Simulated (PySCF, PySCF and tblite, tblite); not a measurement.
# C₇H₈ClNO: conformers and averaged spectra, part 2 of 3

PySCF and tblite. Atoms count from 0. The steps go on from the part before.

## 4. GFN2-xTB relaxation, conformer 5

Job settings and geometry (Å):

```
{"job": {"xc": "GFN2-xTB", "basis": "xTB", "kind": "relax"}, "charge": 0, "multiplicity": 1}
C     -1.581900    -0.198100     1.565000
C     -0.852000    -0.209800     0.438000
N     -1.197300     0.464100    -0.697200
C     -2.300200     1.282400    -0.939400
O     -3.216000     1.571500    -0.171500
C      0.389400    -1.013800     0.359800
C      1.541000    -0.698600     1.399900
C      1.631500    -0.395400     0.035300
C      2.381400     0.100500    -0.920600
Cl     3.934900     0.735800    -0.625300
H     -1.290700    -0.759700     2.441700
H     -2.516100     0.362700     1.664200
H     -0.580300     0.367200    -1.475100
H     -2.267700     1.666200    -1.965100
H      0.260200    -2.038400     0.064700
H      1.427200     0.137800     2.090600
H      2.137400    -1.525000     1.768300
H      2.090400     0.156900    -1.962600
```

What it wrote:

```text
step      E/eV     max force
  0    -830.28462    3.612
  1    -830.42291    3.287
  2    -830.53326    1.038
  3    -830.56236    0.548
  4    -830.57843    0.388
  5    -830.59227    0.383
  6    -830.59930    0.298
  7    -830.60780    0.262
  8    -830.61218    0.211
  9    -830.61520    0.139
 10    -830.61719    0.103
 11    -830.61852    0.123
 12    -830.61939    0.076
 13    -830.61979    0.046
 14    -830.62005    0.044
 15    -830.62033    0.059
 16    -830.62061    0.060
 17    -830.62083    0.038
 18    -830.62083    0.038
 19    -830.62092    0.027
 20    -830.62111    0.039
 21    -830.62118    0.037
 22    -830.62130    0.047
 23    -830.62147    0.039
 24    -830.62156    0.033
 25    -830.62171    0.037
 26    -830.62196    0.058
 27    -830.62214    0.045
 28    -830.62235    0.034
 29    -830.62252    0.066
 30    -830.62272    0.046
 31    -830.62291    0.043
 32    -830.62307    0.031
 33    -830.62319    0.042
 34    -830.62336    0.041
 35    -830.62352    0.033
 36    -830.62367    0.029
 37    -830.62377    0.028
 38    -830.62386    0.027
 39    -830.62395    0.027
 40    -830.62405    0.025
 41    -830.62415    0.028
 42    -830.62426    0.026
 43    -830.62436    0.023
 44    -830.62444    0.019
 45    -830.62450    0.017
 46    -830.62455    0.016
 47    -830.62460    0.019
 48    -830.62464    0.015
 49    -830.62466    0.008
 50    -830.62467    0.008
 51    -830.62469    0.011
 52    -830.62471    0.014
 53    -830.62474    0.014
 54    -830.62476    0.013
 55    -830.62478    0.012
 56    -830.62479    0.009
 57    -830.62480    0.008
 58    -830.62481    0.007
 59    -830.62482    0.007
 60    -830.62482    0.006
 61    -830.62483    0.005
 62    -830.62483    0.006
 63    -830.62484    0.007
 64    -830.62485    0.009
 65    -830.62485    0.008
 66    -830.62486    0.006
 67    -830.62487    0.006
 68    -830.62488    0.006
 69    -830.62488    0.007
 70    -830.62489    0.006
 71    -830.62489    0.007
 72    -830.62490    0.007
 73    -830.62491    0.007
 74    -830.62492    0.010
 75    -830.62493    0.011
 76    -830.62495    0.007
 77    -830.62496    0.007
 78    -830.62497    0.007
 79    -830.62498    0.008
 80    -830.62499    0.010
 81    -830.62501    0.013
 82    -830.62504    0.016
 83    -830.62508    0.019
 84    -830.62513    0.016
 85    -830.62517    0.014
 86    -830.62521    0.014
 87    -830.62524    0.016
 88    -830.62528    0.020
 89    -830.62532    0.021
 90    -830.62537    0.016
 91    -830.62541    0.018
 92    -830.62548    0.028
 93    -830.62558    0.039
 94    -830.62574    0.045
 95    -830.62597    0.044
 96    -830.62624    0.051
 97    -830.62646    0.046
 98    -830.62664    0.054
 99    -830.62685    0.070
100    -830.62707    0.049
101    -830.62730    0.045
102    -830.62748    0.040
103    -830.62772    0.034
104    -830.62793    0.032
105    -830.62803    0.025
106    -830.62816    0.020
107    -830.62824    0.019
108    -830.62829    0.020
109    -830.62832    0.016
110    -830.62835    0.013
111    -830.62838    0.014
112    -830.62841    0.012
113    -830.62844    0.011
114    -830.62846    0.011
115    -830.62849    0.011
116    -830.62852    0.013
117    -830.62856    0.013
118    -830.62859    0.013
119    -830.62863    0.014
120    -830.62867    0.012
121    -830.62869    0.012
122    -830.62872    0.013
123    -830.62874    0.012
124    -830.62877    0.014
125    -830.62882    0.014
126    -830.62887    0.014
127    -830.62892    0.018
128    -830.62899    0.020
129    -830.62906    0.023
130    -830.62914    0.021
131    -830.62920    0.016
132    -830.62924    0.014
133    -830.62929    0.016
134    -830.62935    0.023
135    -830.62942    0.025
136    -830.62949    0.025
137    -830.62955    0.015
138    -830.62960    0.015
139    -830.62966    0.025
140    -830.62974    0.024
141    -830.62981    0.023
142    -830.62987    0.016
143    -830.62993    0.017
144    -830.62997    0.014
145    -830.63000    0.026
146    -830.63002    0.009
147    -830.63003    0.008
148    -830.63003    0.009
149    -830.63004    0.007
150    -830.63004    0.004
151    -830.63005    0.004
152    -830.63005    0.005
153    -830.63006    0.007
154    -830.63006    0.006
155    -830.63006    0.005
156    -830.63007    0.003
```

The energy fell by 0.345 eV, and the atoms moved 0.30 Å (root mean square).

## 5. Shieldings, conformer 1: CAM-B3LYP/6-31G*

Job settings and geometry (Å):

```
{"job": {"xc": "CAM-B3LYP", "basis": "6-31G*", "kind": "nmr", "pop": true}, "charge": 0, "multiplicity": 1}
C      2.010286    -0.267621    -0.009106
C      0.821861     0.283951     0.206794
N      0.442612     1.566288    -0.197949
C      1.196501     2.547704    -0.745964
O      0.751874     3.620765    -1.064981
C     -0.278651    -0.419187     0.931927
C     -0.483656    -1.914288     0.801727
C     -1.407210    -0.974960     0.163747
C     -2.449514    -0.756952    -0.592964
Cl    -3.397135    -2.051930    -1.250262
H      2.226637    -1.252683     0.359217
H      2.801214     0.228358    -0.539340
H     -0.533526     1.801365    -0.058138
H      2.255819     2.276396    -0.866020
H     -0.521545     0.035751     1.888298
H      0.185425    -2.470999     0.161782
H     -0.816989    -2.466275     1.668588
H     -2.812764     0.220634    -0.869012
```

What it wrote:

```text
coarse grid: 16336 points
cycle   1  E = -861.3212394389  dE =  2.216e+00  |g| = 9.147e-01  |ddm| = 4.333e+00
cycle   2  E = -861.0286078726  dE =  2.926e-01  |g| = 1.571e+00  |ddm| = 2.295e+00
cycle   3  E = -861.5065629450  dE = -4.780e-01  |g| = 1.211e-01  |ddm| = 1.519e+00
cycle   4  E = -861.5092835813  dE = -2.721e-03  |g| = 6.624e-02  |ddm| = 1.817e-01
cycle   5  E = -861.5102417062  dE = -9.581e-04  |g| = 1.355e-02  |ddm| = 6.519e-02
cycle   6  E = -861.5102873434  dE = -4.564e-05  |g| = 4.941e-03  |ddm| = 1.859e-02
cycle   7  E = -861.5102936296  dE = -6.286e-06  |g| = 2.070e-03  |ddm| = 7.811e-03
final grid: 155384 points
cycle   8  E = -861.4234288116  dE = -2.113e-05  |g| = 5.280e-03  |ddm| = 2.090e-02
cycle   9  E = -861.4234270059  dE =  1.806e-06  |g| = 6.489e-03  |ddm| = 1.000e-02
cycle  10  E = -861.4234356302  dE = -8.624e-06  |g| = 1.109e-03  |ddm| = 5.670e-03
cycle  11  E = -861.4234358748  dE = -2.446e-07  |g| = 2.374e-04  |ddm| = 9.553e-04
cycle  12  E = -861.4234358875  dE = -1.276e-08  |g| = 1.097e-04  |ddm| = 3.902e-04
cycle  13  E = -861.4234358907  dE = -3.167e-09  |g| = 3.209e-05  |ddm| = 1.526e-04
cycle  14  E = -861.4234358910  dE = -2.990e-10  |g| = 1.234e-05  |ddm| = 5.958e-05
converged SCF energy = -861.4234358910

GIAO shielding tensors (ppm)
atom      isotropic    diamagn.    paramagn.     s11        s22        s33       span
  0 C      110.990     261.897    -150.907     27.907    123.397    181.667    153.760
  1 C       60.339     246.910    -186.571    -47.054     84.027    144.044    191.098
  2 N      125.972     329.330    -203.357     38.662    149.981    189.273    150.611
  3 C       46.921     249.502    -202.581    -40.181     68.117    112.825    153.006
  4 O      -70.073     391.167    -461.240   -391.550   -183.340    364.671    756.221
  5 C      170.687     256.315     -85.627    139.125    162.976    209.961     70.836
  6 C      184.628     258.457     -73.829    158.208    179.337    216.340     58.132
  7 C       72.831     249.737    -176.905     -6.863     34.886    190.471    197.334
  8 C       84.497     265.767    -181.271      6.690    108.673    138.126    131.436
  9 Cl     775.840    1144.559    -368.720    579.704    734.898   1012.917    433.213
 10 H       28.340      33.344      -5.004     25.164     26.837     33.018      7.854
 11 H       27.866      32.684      -4.818     24.881     26.619     32.098      7.217
 12 H       27.262      35.615      -8.353     22.691     28.198     30.898      8.207
 13 H       23.644      28.368      -4.724     19.351     25.508     26.074      6.723
 14 H       30.097      31.179      -1.082     25.316     27.726     37.248     11.932
 15 H       30.951      32.602      -1.651     26.369     28.729     37.756     11.387
 16 H       30.951      29.327       1.624     26.552     26.978     39.322     12.769
 17 H       26.164      34.046      -7.883     20.168     28.540     29.782      9.614
```

Run time: 54 s. Hardware: 1 thread of Intel Xeon 6975P-C, shared host.

Key values: HOMO -7.94 eV, LUMO 0.77 eV; dipole 3.16 D.

The fields below are evaluated on a grid from the run's orbitals.

Frontier orbitals at CAM-B3LYP/6-31G*, with the share of their density that lies nearest to each atom:

| orbital | energy (eV) | lies on |
| --- | --- | --- |
| HOMO | -7.94 | C0 33 %; N2 23 %; C1 16 % |
| LUMO | 0.77 | 4 C atoms about 13 % each; C3 11 %; O4 8 % |

ELF in a plane through or near 6 of the atoms.

Ten even steps from ' ' (0.00) to '@' (1.00):
```
                                                        
                                                        
                                                        
            ......            ::##%%--      ....        
        --++****++::          ##@@@@%%..  --**++::      
      ..**%%%%%%**::          **@@@@@@--::**%%##==..    
      ..##%%%%##**..  ::::    ..**%%==++**##%%%%**::    
        ::--++**==++**##++    ..==++==--****%%%%**::    
          ..++--::##%%%%++    --**@@%%==::++####++..    
        ==@@@@@@##--++##==::  --++==**--    --++::      
        %%@@@@@@--  ..++++**::..::##%%++..              
        --++==    ::--%%%%**..  ::****++::              
              ..##%%**::**==    **@@%%++::              
              **@@@@##..####..  %%@@@@==..              
              ==**++==@@@@@@**  --%%**..                
                ....::%%@@@@%%    ::..                  
                      ++@@%%==                          
                                                        
                                                        
                                                        
```
The map spans 12.4 Å across and 10.2 Å up, centred on the molecule. Atoms in the plane (x, y in Å): C0 (-1.2, -1.6), C8 (2.1, 1.5), H10 (-0.6, -2.5), H13 (-3.3, 0.1), H15 (1.7, -1.7), H17 (1.6, 2.4).

log10 of the density (e/Å³) in the same plane.

Ten even steps from ' ' (-4.0) to '@' (1.2):
```
                                                    ....
                                                  ......
            ....              ..::::::..................
        ::--====--::..      ::--======----------::......
      ::==++****++==--::..::--==++****++++++++==--::..  
    ..--++**####**++==----::--++**%%##********++==--::  
    ..--++##%%%%##**++++====--++**%%%%########**++==::..
    ..--++**##%%######**++====++**%%@@########**++==::..
      ::==**##%%########**++++++##%%%%##********==--::  
    ..::==**##%%########****++**######**++++++==--::..  
    ..::==**####**++**######******####**++==----::..    
      ..--==++++++**##%%####**++**####**++==::..        
        ::--==++**####%%##**++++##%%##**++==::..        
        ..::--++**####%%%%##++++**####**==--::          
          ..::==++****##%%##++==++++++==--::..          
            ..--====++**##**++==--====--::..            
              ..::::--======--::::::::..                
                    ..::::::::..                        
                        ..                              
                                                        
```
The map spans 12.4 Å across and 10.2 Å up, centred on the molecule. Atoms in the plane (x, y in Å): C0 (-1.2, -1.6), C8 (2.1, 1.5), H10 (-0.6, -2.5), H13 (-3.3, 0.1), H15 (1.7, -1.7), H17 (1.6, 2.4).

On the surface of density 0.002 e/bohr³ the electrostatic potential runs from -1.72 V near O4 to 1.94 V near H12.

## 6. Shieldings, conformer 2: CAM-B3LYP/6-31G*

Job settings and geometry (Å):

```
{"job": {"xc": "CAM-B3LYP", "basis": "6-31G*", "kind": "nmr", "pop": false}, "charge": 0, "multiplicity": 1}
C     -0.330766    -1.003990     1.638212
C     -0.722985    -0.309525     0.571287
N     -2.096974    -0.121274     0.348999
C     -2.739988     0.570197    -0.622471
O     -2.256102     1.188467    -1.535228
C      0.225096     0.258307    -0.415368
C      1.298545    -0.640922    -1.023233
C      1.648433     0.401914    -0.064428
C      2.548308     1.025970     0.646837
Cl     4.233688     0.617516     0.568304
H      0.711045    -1.157655     1.845068
H     -1.033219    -1.428147     2.334489
H     -2.676856    -0.565561     1.047960
H     -3.836064     0.503533    -0.479333
H     -0.205696     1.005135    -1.068293
H      1.343877    -1.670022    -0.694681
H      1.548202    -0.500509    -2.064869
H      2.332696     1.832882     1.328614
```

What it wrote:

```text
coarse grid: 16336 points
cycle   1  E = -861.3266384627  dE =  2.219e+00  |g| = 9.046e-01  |ddm| = 4.362e+00
cycle   2  E = -861.0329353218  dE =  2.937e-01  |g| = 1.565e+00  |ddm| = 2.353e+00
cycle   3  E = -861.5069856646  dE = -4.741e-01  |g| = 1.187e-01  |ddm| = 1.570e+00
cycle   4  E = -861.5094267387  dE = -2.441e-03  |g| = 6.884e-02  |ddm| = 1.723e-01
cycle   5  E = -861.5104761880  dE = -1.049e-03  |g| = 1.204e-02  |ddm| = 6.652e-02
cycle   6  E = -861.5105144575  dE = -3.827e-05  |g| = 4.103e-03  |ddm| = 1.703e-02
cycle   7  E = -861.5105188841  dE = -4.427e-06  |g| = 1.919e-03  |ddm| = 7.094e-03
final grid: 155384 points
cycle   8  E = -861.4237541622  dE = -2.190e-05  |g| = 4.966e-03  |ddm| = 2.240e-02
cycle   9  E = -861.4237533206  dE =  8.416e-07  |g| = 5.739e-03  |ddm| = 9.540e-03
cycle  10  E = -861.4237603035  dE = -6.983e-06  |g| = 1.023e-03  |ddm| = 5.236e-03
cycle  11  E = -861.4237605103  dE = -2.068e-07  |g| = 2.490e-04  |ddm| = 9.719e-04
cycle  12  E = -861.4237605227  dE = -1.235e-08  |g| = 1.049e-04  |ddm| = 3.612e-04
cycle  13  E = -861.4237605254  dE = -2.737e-09  |g| = 2.781e-05  |ddm| = 1.265e-04
cycle  14  E = -861.4237605256  dE = -2.119e-10  |g| = 1.086e-05  |ddm| = 5.466e-05
converged SCF energy = -861.4237605256

GIAO shielding tensors (ppm)
atom      isotropic    diamagn.    paramagn.     s11        s22        s33       span
  0 C      108.560     264.188    -155.628     26.211    127.758    171.711    145.500
  1 C       51.869     246.201    -194.332    -57.090     69.142    143.555    200.646
  2 N      122.916     326.308    -203.393     23.201    155.878    189.668    166.467
  3 C       46.856     243.691    -196.835    -40.616     75.909    105.276    145.892
  4 O      -52.124     402.980    -455.104   -355.365   -153.591    352.584    707.949
  5 C      177.238     255.667     -78.429    147.733    167.650    216.330     68.597
  6 C      175.729     258.037     -82.308    143.148    172.444    211.596     68.448
  7 C       68.480     252.954    -184.473    -13.098     29.637    188.902    201.999
  8 C       84.484     265.968    -181.484      6.753    109.495    137.203    130.450
  9 Cl     785.608    1144.913    -359.306    596.263    743.614   1016.945    420.682
 10 H       28.752      35.188      -6.436     24.707     27.770     33.778      9.070
 11 H       28.704      32.567      -3.863     26.481     27.148     32.483      6.002
 12 H       27.041      30.988      -3.947     22.791     28.168     30.164      7.373
 13 H       24.177      23.665       0.512     19.888     24.192     28.451      8.563
 14 H       27.919      33.106      -5.188     19.128     27.081     37.547     18.418
 15 H       31.267      32.344      -1.077     27.487     28.727     37.589     10.102
 16 H       30.654      30.278       0.376     25.949     27.084     38.929     12.980
 17 H       26.213      33.448      -7.235     20.699     28.663     29.278      8.579
```

Run time: 41 s. Hardware: 1 thread of Intel Xeon 6975P-C, shared host.

In short: HOMO -7.70 eV, LUMO 0.95 eV; dipole 3.84 D.

## 7. Shieldings, conformer 3: CAM-B3LYP/6-31G*

Job settings and geometry (Å):

```
{"job": {"xc": "CAM-B3LYP", "basis": "6-31G*", "kind": "nmr", "pop": false}, "charge": 0, "multiplicity": 1}
C     -1.129961     1.800803    -0.767214
C     -0.881763     0.678584    -0.099118
N     -1.827986    -0.358010    -0.112448
C     -1.782987    -1.552252     0.527506
O     -0.914452    -1.963384     1.250206
C      0.356358     0.439993     0.686407
C      1.662139     1.112760     0.312072
C      1.466472    -0.318551     0.082297
C      1.891221    -1.470811    -0.358470
Cl     3.471544    -1.670807    -1.042654
H     -0.438232     2.620582    -0.762932
H     -2.037307     1.939740    -1.329740
H     -2.644504    -0.163885    -0.675815
H     -2.692618    -2.143424     0.301392
H      0.171063     0.247815     1.737647
H      1.686926     1.762248    -0.550966
H      2.321802     1.424835     1.108942
H      1.313524    -2.379916    -0.318769
```

What it wrote:

```text
coarse grid: 16336 points
cycle   1  E = -861.3291402784  dE =  2.221e+00  |g| = 9.025e-01  |ddm| = 4.340e+00
cycle   2  E = -861.0426721131  dE =  2.865e-01  |g| = 1.555e+00  |ddm| = 2.295e+00
cycle   3  E = -861.5088065474  dE = -4.661e-01  |g| = 1.193e-01  |ddm| = 1.524e+00
cycle   4  E = -861.5112810045  dE = -2.474e-03  |g| = 6.850e-02  |ddm| = 1.734e-01
cycle   5  E = -861.5123195188  dE = -1.039e-03  |g| = 1.248e-02  |ddm| = 6.794e-02
cycle   6  E = -861.5123608681  dE = -4.135e-05  |g| = 4.093e-03  |ddm| = 1.785e-02
cycle   7  E = -861.5123653402  dE = -4.472e-06  |g| = 1.920e-03  |ddm| = 6.973e-03
final grid: 155384 points
cycle   8  E = -861.4253383643  dE = -2.241e-05  |g| = 5.130e-03  |ddm| = 2.336e-02
cycle   9  E = -861.4253371819  dE =  1.182e-06  |g| = 6.082e-03  |ddm| = 9.996e-03
cycle  10  E = -861.4253449339  dE = -7.752e-06  |g| = 1.030e-03  |ddm| = 5.373e-03
cycle  11  E = -861.4253451474  dE = -2.135e-07  |g| = 2.656e-04  |ddm| = 9.839e-04
cycle  12  E = -861.4253451621  dE = -1.464e-08  |g| = 1.119e-04  |ddm| = 3.815e-04
cycle  13  E = -861.4253451652  dE = -3.172e-09  |g| = 2.917e-05  |ddm| = 1.391e-04
cycle  14  E = -861.4253451655  dE = -2.476e-10  |g| = 1.141e-05  |ddm| = 5.607e-05
converged SCF energy = -861.4253451655

GIAO shielding tensors (ppm)
atom      isotropic    diamagn.    paramagn.     s11        s22        s33       span
  0 C      106.511     261.863    -155.352     25.414    126.619    167.500    142.086
  1 C       56.627     247.120    -190.494    -51.070     75.775    145.175    196.245
  2 N      122.243     327.532    -205.289     23.788    151.427    191.514    167.726
  3 C       47.502     246.508    -199.007    -40.465     76.543    106.427    146.892
  4 O      -53.105     403.629    -456.734   -361.992   -157.365    360.043    722.035
  5 C      172.059     255.658     -83.599    145.142    163.910    207.124     61.982
  6 C      184.227     260.864     -76.637    159.443    179.724    213.515     54.072
  7 C       71.564     249.176    -177.612     -6.266     32.008    188.949    195.215
  8 C       83.927     266.475    -182.547      6.609    107.911    137.263    130.654
  9 Cl     792.006    1145.005    -352.999    599.310    758.783   1017.925    418.615
 10 H       28.432      33.497      -5.064     25.034     27.061     33.202      8.168
 11 H       28.603      32.163      -3.561     26.318     26.742     32.748      6.430
 12 H       27.098      31.741      -4.643     22.926     28.281     30.087      7.162
 13 H       24.214      25.555      -1.341     20.017     24.029     28.598      8.581
 14 H       29.256      31.936      -2.680     24.355     27.364     36.049     11.694
 15 H       31.042      33.343      -2.301     26.324     28.991     37.810     11.486
 16 H       30.903      30.197       0.706     26.651     26.999     39.059     12.408
 17 H       26.154      34.305      -8.151     19.862     27.840     30.759     10.897
```

Wall time 37 s (1 thread of Intel Xeon 6975P-C, shared host).

This run: HOMO -7.89 eV, LUMO 1.02 eV; dipole 4.38 D.

[end of part 2 of 3]
